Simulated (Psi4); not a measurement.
# CH2NOSn (SMILES O=C=[N][SnH2]): UCAM-B3LYP/def2-SVP (core potential)

What is the energy change on altering one bond length of CH2NOSn at UCAM-B3LYP/def2-SVP (core potential)? 

Program for the calculation: Psi4 1.11.

## 1. The system as given

CH2NOSn has 6 atoms, charge 0, and is taken as a doublet. As SMILES, `O=C=[N][SnH2]`. The coordinates come from a PBE0-D4/def2-TZVP relaxation.

Bond lengths: O1–C2 1.169 Å, C2–N3 1.200 Å, N3–Sn4 2.028 Å, Sn4–H5 1.720 Å, Sn4–H6 1.722 Å. Angles: O1–C2–N3 177.0°, C2–N3–Sn4 143.1°, N3–Sn4–H5 103.3°, N3–Sn4–H6 104.0°, H5–Sn4–H6 112.0°.

## 2. A single-point energy at UCAM-B3LYP/def2-SVP (core potential)

Contents of calc.inp:

```
memory 2200 MB

molecule geom {
  0 2
  O      1.570300    -2.129800     1.227400
  C      1.069400    -1.201300     0.724700
  N      0.608600    -0.217300     0.215700
  Sn    -1.068500     0.526400    -0.649600
  H     -0.474600     1.299100    -2.067100
  H     -1.663100     1.659000     0.502600
  symmetry c1
  no_reorient
  no_com
}

set {
  reference uks
  puream true
  e_convergence 1e-09
  d_convergence 1e-08
  scf_type pk
  dft_radial_points 99
  dft_spherical_points 590
  maxiter 100
}

e_tot, wfn = energy("cam-b3lyp/def2-SVP", return_wfn=True)
oeprop(wfn, "MAYER_INDICES", "WIBERG_LOWDIN_INDICES", "LOWDIN_CHARGES")
```

Command:

```sh
$ psi4 -n 1 calc.inp calc.out
```

calc.out:

```text
[...]
    !!!  WARNING: ECP capability is in beta. Please check occupations closely.  !!!
[...]
  Running in c1 symmetry.
[...]
  Nuclear repulsion =  157.383906890994979
[...]
  Multiplicity = 2
[...]
  Nalpha       = 23
  Nbeta        = 22
[...]
    Number of basis functions: 78
[...]
   @UKS iter   1:  -383.11248084419435   -1.67550e+00   9.36519e-03 ADIIS/DIIS
[...]
   @UKS iter  15:  -383.33690361035275   -1.30740e-12   3.60022e-09 DIIS
[...]
   @S^2 Observed:                7.527588923E-01
[...]
    Orbital Energies [Eh]
    ---------------------
    Alpha Occupied:
       1A    -19.239856     2A    -14.406126     3A    -10.388562
       4A     -5.204512     5A     -3.549135     6A     -3.547062
       7A     -3.543569     8A     -1.162456     9A     -1.133727
      10A     -1.126517    11A     -1.126291    12A     -1.122616
      13A     -1.122214    14A     -0.987031    15A     -0.647288
      16A     -0.560135    17A     -0.526612    18A     -0.524453
      19A     -0.490909    20A     -0.420202    21A     -0.375950
      22A     -0.347537    23A     -0.284709
    Alpha Virtual:
      24A      0.019332    25A      0.063826    26A      0.067488
[...]
  @UKS Final Energy:  -383.33690361035275
   => Energetics <=
    Nuclear Repulsion Energy =            157.3839068909949788
    One-Electron Energy =                -918.6778523318080261
    Two-Electron Energy =                 406.8111434728152176
    DFT Exchange-Correlation Energy =     -28.8541016423548662
    Empirical Dispersion Energy =           0.0000000000000000
    VV10 Nonlocal Energy =                  0.0000000000000000
    Total Energy =                       -383.3369036103527492
[...]
 Multipole Moments:
 ------------------------------------------------------------------------------------
     Multipole            Electronic (a.u.)      Nuclear  (a.u.)        Total (a.u.)
 ------------------------------------------------------------------------------------
 L = 1.  Multiply by 2.5417464519 to convert [e a0] to [Debye]
 Dipole X            :          3.5054665           -4.5461141           -1.0406476
 Dipole Y            :         21.7849585          -21.2186008            0.5663576
 Dipole Z            :         -0.2585034           -0.3371271           -0.5956306
 Magnitude           :                                                    1.3260785
[...]
```

Wall time 20 s (1 thread of Intel Xeon Platinum 8488C (Sapphire Rapids), shared host); peak memory 0.92 GiB.

## 3. The distorted shape at the same level

Contents of job.py:

```python
import psi4

psi4.set_memory('2200 MB')
psi4.set_num_threads(1)
psi4.core.set_output_file('run.log', False)

molecule = psi4.geometry("""
0 2
O      1.392116    -2.361628     1.652683
C      0.891216    -1.433128     1.149983
N      0.430416    -0.449128     0.640983
Sn    -1.246684     0.294572    -0.224317
H     -0.474600     1.299100    -2.067100
H     -1.841284     1.427172     0.927883
symmetry c1
no_reorient
no_com
""")

psi4.set_options({
    'reference': 'uks',
    'puream': True,
    'e_convergence': 1e-09,
    'd_convergence': 1e-08,
    'scf_type': 'pk',
    'dft_radial_points': 99,
    'dft_spherical_points': 590,
    'maxiter': 100,
})

result, w = psi4.energy("cam-b3lyp/def2-SVP", return_wfn=True)
psi4.oeprop(w, "LOWDIN_CHARGES", "QUADRUPOLE", "WIBERG_LOWDIN_INDICES")
print(f'cam-b3lyp/def2-SVP energy: {result:.10f} Eh')
for k, v in sorted(psi4.core.scalar_variables().items()):
    print(f'{k:45s} {v:18.10f}')
```

Command:

```sh
$ python job.py
```

run.log:

```text
[...]
    !!!  WARNING: ECP capability is in beta. Please check occupations closely.  !!!
[...]
  Running in c1 symmetry.
[...]
  Nuclear repulsion =  155.524930531524518
[...]
  Multiplicity = 2
[...]
  Nalpha       = 23
  Nbeta        = 22
[...]
    Number of basis functions: 78
[...]
   @UKS iter   1:  -383.07897101534007   -1.72255e+00   9.36992e-03 ADIIS/DIIS
[...]
   @UKS iter  16:  -383.30508598581213   -1.76215e-11   8.83690e-09 DIIS
[...]
   @S^2 Observed:                7.759620411E-01
[...]
    Orbital Energies [Eh]
    ---------------------
    Alpha Occupied:
       1A    -19.244736     2A    -14.411193     3A    -10.393942
       4A     -5.212066     5A     -3.557138     6A     -3.554209
       7A     -3.550485     8A     -1.167101     9A     -1.139647
      10A     -1.133784    11A     -1.131674    12A     -1.129586
      13A     -1.127865    14A     -0.992345    15A     -0.642504
      16A     -0.563438    17A     -0.530516    18A     -0.528462
      19A     -0.485652    20A     -0.398775    21A     -0.378946
      22A     -0.350549    23A     -0.292325
    Alpha Virtual:
      24A     -0.015433    25A      0.022188    26A      0.064025
[...]
  @UKS Final Energy:  -383.30508598581213
   => Energetics <=
    Nuclear Repulsion Energy =            155.5249305315245181
    One-Electron Energy =                -914.7815262471301594
    Two-Electron Energy =                 404.7598300963189786
    DFT Exchange-Correlation Energy =     -28.8083203665255141
    Empirical Dispersion Energy =           0.0000000000000000
    VV10 Nonlocal Energy =                  0.0000000000000000
    Total Energy =                       -383.3050859858121271
[...]
 Multipole Moments:
 ------------------------------------------------------------------------------------
     Multipole            Electronic (a.u.)      Nuclear  (a.u.)        Total (a.u.)
 ------------------------------------------------------------------------------------
 L = 1.  Multiply by 2.5417464519 to convert [e a0] to [Debye]
 Dipole X            :         18.2620042          -19.3617484           -1.0997442
 Dipole Y            :         40.8957503          -40.4946237            0.4011266
 Dipole Z            :        -35.2912390           35.0242823           -0.2669567
 Magnitude           :                                                    1.2006688
 L = 2.  Multiply by 1.3450342976 to convert [e a0^2] to [Debye ang]
 Quadrupole XX       :       -242.1864376          212.0310128          -30.1554248
 Quadrupole XY       :        168.9658660         -166.5596273            2.4062387
[...]
```

On the terminal:

```text
cam-b3lyp/def2-SVP energy: -383.3050859858 Eh
CURRENT ENERGY                                   -383.3050859858
CURRENT REFERENCE ENERGY                         -383.3050859858
DD SOLVATION ENERGY                                 0.0000000000
DFT FUNCTIONAL TOTAL ENERGY                      -383.3050859858
DFT TOTAL ENERGY                                 -383.3050859858
DFT VV10 ENERGY                                     0.0000000000
DFT XC ENERGY                                     -28.8083203665
GRID ELECTRONS ALPHA                               22.9999998496
GRID ELECTRONS BETA                                21.9999999121
GRID ELECTRONS TOTAL                               44.9999997617
NUCLEAR REPULSION ENERGY                          155.5249305315
ONE-ELECTRON ENERGY                              -914.7815262471
PCM POLARIZATION ENERGY                             0.0000000000
PE ENERGY                                           0.0000000000
SCF ITERATION ENERGY                             -383.3050859858
SCF ITERATIONS                                     16.0000000000
SCF TOTAL ENERGY                                 -383.3050859858
TWO-ELECTRON ENERGY                               404.7598300963
XC GRID RADIAL POINTS                              99.0000000000
XC GRID SPHERICAL POINTS                          590.0000000000
XC GRID TOTAL POINTS                           334772.0000000000
```

Run time: 21 s. Hardware: 1 thread of Intel Xeon Platinum 8488C (Sapphire Rapids), shared host; peak memory 0.89 GiB.

## 4. Outcome

At UCAM-B3LYP/def2-SVP (core potential):

| quantity | value |
| --- | --- |
| first shape: total energy | -383.33690 Eh |
| first shape: dipole moment | 3.37 D |
| first shape: HOMO energy (highest over α and β) | -7.75 eV |
| first shape: LUMO energy (lowest over α and β) | -2.79 eV |
| first shape: ⟨S²⟩ | 0.753 |
| distorted shape: total energy | -383.30509 Eh |
| distorted shape: dipole moment | 3.05 D |
| distorted shape: HOMO energy (highest over α and β) | -7.95 eV |
| distorted shape: LUMO energy (lowest over α and β) | -3.09 eV |
| distorted shape: ⟨S²⟩ | 0.776 |
| energy change with the Sn4–H5 bond stretched from 1.720 to 2.236 Å | 0.866 eV |

In words: With the Sn4–H5 bond stretched from 1.720 to 2.236 Å the energy rises by 0.87 eV (83.5 kJ/mol). The first shape isn't relaxed at this level, so the change isn't measured from a minimum.
